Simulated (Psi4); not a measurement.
**C4F6 (SMILES FC1=C(F)C(F)(F)C1(F)F): HF/STO-3G**

What is the vertical ionisation energy of C4F6 at HF/STO-3G? 

Program for the calculation: Psi4 1.11.

## 1. Starting point

C4F6 has 10 atoms, charge 0, and is taken as a singlet. SMILES: `FC1=C(F)C(F)(F)C1(F)F`. Geometry: relaxed at PBE0-D4/def2-TZVP.

Bond lengths: F1–C2 1.301 Å, C2–C3 1.334 Å, C3–F4 1.301 Å, C3–C5 1.496 Å, C5–F6 1.340 Å, C5–F7 1.340 Å, C2–C8 1.496 Å, C5–C8 1.568 Å, C8–F9 1.340 Å, C8–F10 1.340 Å. Some angles: F1–C2–C3 135.0°, F1–C2–C8 130.6°, C3–C2–C8 94.5°, C2–C3–F4 135.0°, C2–C3–C5 94.5°, F4–C3–C5 130.6°, C3–C5–F6 116.5°, C3–C5–F7 116.5°, C3–C5–C8 85.5°, F6–C5–F7 107.6°.

## 2. The energy at HF/STO-3G

Contents of calc.dat:

```
memory 2200 mb

molecule m {
  0 1
  F
  C 1 1.300958
  C 2 1.334268 1 134.97406
  F 3 1.300951 2 134.97424 1 -0.00045
  C 3 1.49636 4 130.55078 2 -179.99845
  F 5 1.340289 3 116.49619 4 64.37957
  F 5 1.340293 6 107.59813 3 132.92868
  C 2 1.496356 1 130.55089 3 -179.99437
  F 8 1.340299 2 116.49488 1 -64.37534
  F 8 1.340283 9 107.59815 2 -132.92858
  symmetry c1
  no_reorient
  no_com
}

set puream true
set e_convergence 1e-09
set d_convergence 1e-08
set scf_type pk

result = energy("scf/STO-3G")
```

On the command line:

```sh
$ psi4 -n 1 calc.dat calc.out
```

calc.out (excerpt; [...] marks lines left out):

```text
[...]
  Running in c1 symmetry.
[...]
  Nuclear repulsion =  597.085645377718492
[...]
  Multiplicity = 1
[...]
  Nalpha       = 39
  Nbeta        = 39
[...]
    Number of basis functions: 50
[...]
   @RHF iter   1:  -737.43584664841410   -3.47068e+00   1.36676e-02 ADIIS/DIIS
[...]
   @RHF iter  10:  -737.78021399915133   -3.86535e-12   6.42757e-09 DIIS
[...]
    Orbital Energies [Eh]
    ---------------------
    Doubly Occupied:
       1A    -26.032810     2A    -26.032752     3A    -25.982074
       4A    -25.982060     5A    -25.981928     6A    -25.981906
       7A    -11.234340     8A    -11.233959     9A    -11.148552
      10A    -11.147743    11A     -1.599959    12A     -1.581545
      13A     -1.581485    14A     -1.573086    15A     -1.519821
      16A     -1.510228    17A     -1.164364    18A     -0.875804
      19A     -0.857542    20A     -0.725945    21A     -0.714887
      22A     -0.707189    23A     -0.685910    24A     -0.640397
      25A     -0.634747    26A     -0.611290    27A     -0.607377
      28A     -0.572899    29A     -0.566546    30A     -0.550440
      31A     -0.549469    32A     -0.521111    33A     -0.512143
      34A     -0.482227    35A     -0.481118    36A     -0.442631
[...]
  @RHF Final Energy:  -737.78021399915133
   => Energetics <=
    Nuclear Repulsion Energy =            597.0856453777184925
    One-Electron Energy =               -2221.4591579761909088
    Two-Electron Energy =                 886.5932985993210877
    Total Energy =                       -737.7802139991513286
[...]
 Multipole Moments:
 ------------------------------------------------------------------------------------
     Multipole            Electronic (a.u.)      Nuclear  (a.u.)        Total (a.u.)
 ------------------------------------------------------------------------------------
 L = 1.  Multiply by 2.5417464519 to convert [e a0] to [Debye]
 Dipole X            :         -0.0000212            0.0000241            0.0000029
 Dipole Y            :          0.1487473           -0.3701964           -0.2214491
 Dipole Z            :          0.1488947           -0.3705253           -0.2216306
 Magnitude           :                                                    0.3133047
[...]
```

Wall time 3.6 s (1 thread of Intel Xeon Platinum 8259CL at 2.50GHz (Skylake/Cascade Lake), shared host); peak memory 0.19 GiB.

## 3. The doublet cation: energy and gradient at UHF/STO-3G

Contents of job.dat:

```
memory 2.2 GB

molecule {
  1 2
  F
  C 1 1.300958
  C 2 1.334268 1 134.97406
  F 3 1.300951 2 134.97424 1 -0.00045
  C 3 1.49636 4 130.55078 2 -179.99845
  F 5 1.340289 3 116.49619 4 64.37957
  F 5 1.340293 6 107.59813 3 132.92868
  C 2 1.496356 1 130.55089 3 -179.99437
  F 8 1.340299 2 116.49488 1 -64.37534
  F 8 1.340283 9 107.59815 2 -132.92858
  units angstrom
  symmetry c1
}

set basis STO-3G
set reference uhf
set puream true
set e_convergence 1e-09
set d_convergence 1e-08
set scf_type pk
set maxiter 100

e, wfn = gradient('hf', return_wfn=True)
print_variables()
```

On the command line:

```sh
$ psi4 -n 1 job.dat job.out
```

job.out (excerpt; [...] marks lines left out):

```text
[...]
  Running in c1 symmetry.
[...]
  Nuclear repulsion =  597.085645377718492
[...]
  Multiplicity = 2
[...]
  Nalpha       = 39
  Nbeta        = 38
[...]
    Number of basis functions: 50
[...]
   @UHF iter   1:  -737.00549360451646   -3.04032e+00   1.61172e-02 DIIS/ADIIS
[...]
   @UHF iter  15:  -737.49135959239288   -2.27374e-12   3.85814e-09 DIIS
[...]
   @S^2 Observed:                7.576874755E-01
[...]
  @UHF Final Energy:  -737.49135959239288
   => Energetics <=
    Nuclear Repulsion Energy =            597.0856453777184925
    One-Electron Energy =               -2200.1969222487323350
    Two-Electron Energy =                 865.6199172786209601
    Total Energy =                       -737.4913595923928824
  UHF NO Occupations:
  HONO-2 :   37  A 1.9996168
  HONO-1 :   38  A 1.9974674
[...]
 Multipole Moments:
 ------------------------------------------------------------------------------------
     Multipole            Electronic (a.u.)      Nuclear  (a.u.)        Total (a.u.)
 ------------------------------------------------------------------------------------
 L = 1.  Multiply by 2.5417464519 to convert [e a0] to [Debye]
 Dipole X            :          0.0000150            0.0000241            0.0000391
 Dipole Y            :         -0.8383453           -0.3701964           -1.2085417
 Dipole Z            :         -0.8390840           -0.3705253           -1.2096093
 Magnitude           :                                                    1.7098911
[...]
  -Total Gradient:
     Atom            X                  Y                   Z
    ------   -----------------  -----------------  -----------------
       1       -0.000002424690     0.006733669721    -0.011437818947
       2        0.000011283524    -0.048969418501     0.155786827715
       3       -0.000008763377     0.155821849971    -0.048832111787
       4        0.000000211146    -0.011435464453     0.006723777267
       5        0.000013322066    -0.028923006926    -0.052866031562
       6       -0.034560523025     0.004552832192    -0.014740475044
       7        0.034554806571     0.004558834142    -0.014747484917
       8       -0.000025032375    -0.052842368856    -0.028970086382
       9       -0.034549308274    -0.014749429106     0.004542453055
      10        0.034566428433    -0.014747498179     0.004540950603
[...]
```

It took 5.1 s on 1 thread of Intel Xeon Platinum 8259CL at 2.50GHz (Skylake/Cascade Lake), shared host; peak memory 0.19 GiB.

## 4. What came out

At HF/STO-3G:

| quantity | value |
| --- | --- |
| singlet C4F6: total energy | -737.78021 Eh |
| singlet C4F6: dipole moment | 0.80 D |
| singlet C4F6: HOMO energy | -8.62 eV |
| singlet C4F6: LUMO energy | 6.93 eV |
| singlet C4F6: HOMO–LUMO gap | 15.55 eV |
| doublet cation: total energy | -737.49136 Eh |
| doublet cation: HOMO energy (highest over α and β) | -16.50 eV |
| doublet cation: LUMO energy (lowest over α and β) | -7.09 eV |
| doublet cation: ⟨S²⟩ | 0.758 |
| doublet cation: largest force on an atom | 8.397 eV/Å |
| vertical ionisation energy (to the doublet cation) | 7.860 eV |

What this shows: The vertical ionisation energy comes to 7.86 eV (758 kJ/mol). −ε(HOMO) before ionisation, 8.62 eV, is 0.76 eV above this ionisation energy. In a minimal basis such a difference can be off by several eV, whatever the method.
